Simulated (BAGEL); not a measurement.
# BGeH4F (SMILES F[BH][GeH3]): HF/STO-3G (density fitting with qzvpp-jkfit)

What is the vertical singlet–triplet gap of BGeH4F at HF/STO-3G (density fitting with qzvpp-jkfit)? 

The results are computed with BAGEL 1.2.2.

3 further runs of the same task are left out: 3 that didn't finish. Runs told in other sessions of the task aren't counted.

## Step 1: Starting point

The species is BGeH4F (7 atoms), meant as a singlet with charge 0. As SMILES, `F[BH][GeH3]`. The shape is that of a PBE0-D4/def2-TZVP optimisation.

Bond lengths: F1–B2 1.319 Å, B2–Ge3 2.082 Å, B2–H4 1.201 Å, Ge3–H5 1.537 Å, Ge3–H6 1.540 Å, Ge3–H7 1.539 Å. Angles: F1–B2–Ge3 118.7°, F1–B2–H4 116.5°, Ge3–B2–H4 124.8°, B2–Ge3–H5 111.8°, B2–Ge3–H6 110.3°, B2–Ge3–H7 110.6°, H5–Ge3–H6 108.2°, H5–Ge3–H7 108.3°, H6–Ge3–H7 107.4°.

## Step 2: The energy at HF/STO-3G (density fitting with qzvpp-jkfit)

input.json

```json
{ "bagel" : [

{
  "title" : "molecule",
  "basis" : "sto-3g",
  "df_basis" : "qzvpp-jkfit",
  "angstrom" : true,
  "geometry" : [
    { "atom" : "F", "xyz" : [      -1.549700,      -1.445000,       0.521700 ] },
    { "atom" : "B", "xyz" : [      -0.299200,      -1.192600,       0.184900 ] },
    { "atom" : "Ge", "xyz" : [       0.266500,       0.782900,      -0.150800 ] },
    { "atom" : "H", "xyz" : [       0.433700,      -2.140500,       0.098300 ] },
    { "atom" : "H", "xyz" : [       1.736600,       0.890400,      -0.586300 ] },
    { "atom" : "H", "xyz" : [       0.083100,       1.616800,       1.130500 ] },
    { "atom" : "H", "xyz" : [      -0.609900,       1.420000,      -1.244100 ] }
  ]
},

{ "title" : "hf" },

{ "title" : "print", "file" : "orbitals.molden", "orbitals" : true }

]}
```

Command:

```sh
$ BAGEL_NUM_THREADS=1 BAGEL input.json > input.out
```

Standard output:

```text
* using 1 threads per process

  ===============================================================
  ===============================================================

  *** Geometry ***

  { "atom" : "F", "xyz" : [     -2.928509,     -2.730654,      0.985870 ] },
  { "atom" : "B", "xyz" : [     -0.565406,     -2.253687,      0.349410 ] },
  { "atom" : "Ge", "xyz" : [      0.503612,      1.479467,     -0.284971 ] },
  { "atom" : "H", "xyz" : [      0.819574,     -4.044959,      0.185760 ] },
  { "atom" : "H", "xyz" : [      3.281698,      1.682612,     -1.107946 ] },
  { "atom" : "H", "xyz" : [      0.157036,      3.055309,      2.136335 ] },
  { "atom" : "H", "xyz" : [     -1.152544,      2.683411,     -2.351008 ] },

  Number of auxiliary basis functions:      490

  Since a DF basis is specified, we compute 2- and 3-index integrals:
    o Being stored without compression. Storage requirement is 0.004 GB

  Number of basis functions:       32
  Number of electrons      :       50

    * METHOD: MOLECULE                             0.18

  *** RHF ***

  === Nuclear Repulsion ===
   161.1065926368

      * DIIS with orbital gradients will be used.

  === RHF iteration (sto-3g) ===
      0      -2176.47717404          0.01305268           0.03
      1      -2176.53487716          0.00399684           0.02
      2      -2176.53988905          0.00083475           0.02
      3      -2176.54029046          0.00006115           0.02
      4      -2176.54029291          0.00001372           0.02
      5      -2176.54029302          0.00000315           0.02
      6      -2176.54029303          0.00000083           0.02
      7      -2176.54029303          0.00000013           0.02
      8      -2176.54029303          0.00000002           0.02
      9      -2176.54029303          0.00000000           0.02
    * SCF iteration converged.

    * Permanent dipole moment:
           (   -0.043448,     0.069689,     0.006333) a.u.

    * METHOD: HF                                   0.35

    * METHOD: PRINT                                0.00

  ===============================================================
```

Wall time 0.66 s (1 thread of Arm Neoverse V1, shared host).

## Step 3: The triplet, same level

job.json

```json
{ "bagel": [

{
  "title": "molecule",
  "basis": "sto-3g",
  "df_basis": "qzvpp-jkfit",
  "angstrom": true,
  "geometry": [
    { "atom": "F", "xyz": [      -1.549700,      -1.445000,       0.521700 ] },
    { "atom": "B", "xyz": [      -0.299200,      -1.192600,       0.184900 ] },
    { "atom": "Ge", "xyz": [       0.266500,       0.782900,      -0.150800 ] },
    { "atom": "H", "xyz": [       0.433700,      -2.140500,       0.098300 ] },
    { "atom": "H", "xyz": [       1.736600,       0.890400,      -0.586300 ] },
    { "atom": "H", "xyz": [       0.083100,       1.616800,       1.130500 ] },
    { "atom": "H", "xyz": [      -0.609900,       1.420000,      -1.244100 ] }
  ]
},

{ "title": "uhf", "nopen": 2 },

{ "title": "print", "file": "orbitals.molden", "orbitals": true }

]}
```

Command:

```sh
$ BAGEL_NUM_THREADS=1 BAGEL job.json > job.out
```

Standard output:

```text
* using 1 threads per process

  ===============================================================
  ===============================================================

  *** Geometry ***

  { "atom" : "F", "xyz" : [     -2.928509,     -2.730654,      0.985870 ] },
  { "atom" : "B", "xyz" : [     -0.565406,     -2.253687,      0.349410 ] },
  { "atom" : "Ge", "xyz" : [      0.503612,      1.479467,     -0.284971 ] },
  { "atom" : "H", "xyz" : [      0.819574,     -4.044959,      0.185760 ] },
  { "atom" : "H", "xyz" : [      3.281698,      1.682612,     -1.107946 ] },
  { "atom" : "H", "xyz" : [      0.157036,      3.055309,      2.136335 ] },
  { "atom" : "H", "xyz" : [     -1.152544,      2.683411,     -2.351008 ] },

  Number of auxiliary basis functions:      490

  Since a DF basis is specified, we compute 2- and 3-index integrals:
    o Being stored without compression. Storage requirement is 0.004 GB

  Number of basis functions:       32
  Number of electrons      :       50

    * METHOD: MOLECULE                             0.18

  *** Open-shell HF ***

  === Nuclear Repulsion ===
   161.1065926368

      * DIIS with orbital gradients will be used.

  === UHF iteration (sto-3g) ===
      0      -2176.27876052          0.02133399           0.05
      1      -2176.33301544          0.00681564           0.05
      2      -2176.33899552          0.00225534           0.05
      3      -2176.34007186          0.00122484           0.05
      4      -2176.34069903          0.00081258           0.05
      5      -2176.34130230          0.00046740           0.05
      6      -2176.34153837          0.00019131           0.05
      7      -2176.34157086          0.00009884           0.05
      8      -2176.34158076          0.00006863           0.04
      9      -2176.34158618          0.00003506           0.05
     10      -2176.34158710          0.00001155           0.05
     11      -2176.34158719          0.00000532           0.05
     12      -2176.34158722          0.00000220           0.05
     13      -2176.34158723          0.00000051           0.05
     14      -2176.34158723          0.00000020           0.04
     15      -2176.34158723          0.00000009           0.04
     16      -2176.34158723          0.00000004           0.05
     17      -2176.34158723          0.00000002           0.05
     18      -2176.34158723          0.00000001           0.04
     19      -2176.34158723          0.00000001           0.04
    * SCF iteration converged.

    * S^2 (UHF) is 2.0052

    * Permanent dipole moment:
           (   -0.143165,    -0.542981,     0.095812) a.u.

    * METHOD: UHF                                  1.03

    * METHOD: PRINT                                0.00

  ===============================================================
```

Run time: 1.3 s. Hardware: 1 thread of Arm Neoverse V1, shared host.

## Step 4: Results

At HF/STO-3G (density fitting with qzvpp-jkfit):

| quantity | value |
| --- | --- |
| singlet: total energy | -2176.54029 Eh |
| singlet: dipole moment | 0.21 D |
| singlet: HOMO energy | -8.79 eV |
| singlet: LUMO energy | 7.04 eV |
| singlet: HOMO–LUMO gap | 15.83 eV |
| triplet: total energy | -2176.34159 Eh |
| triplet: dipole moment | 1.45 D |
| triplet: ⟨S²⟩ | 2.005 |
| vertical energy of the triplet above the singlet | 5.407 eV |

What this shows: At this shape the triplet lies 5.41 eV (125 kcal/mol) above the singlet. In a minimal basis such a difference can be off by several eV, whatever the method.
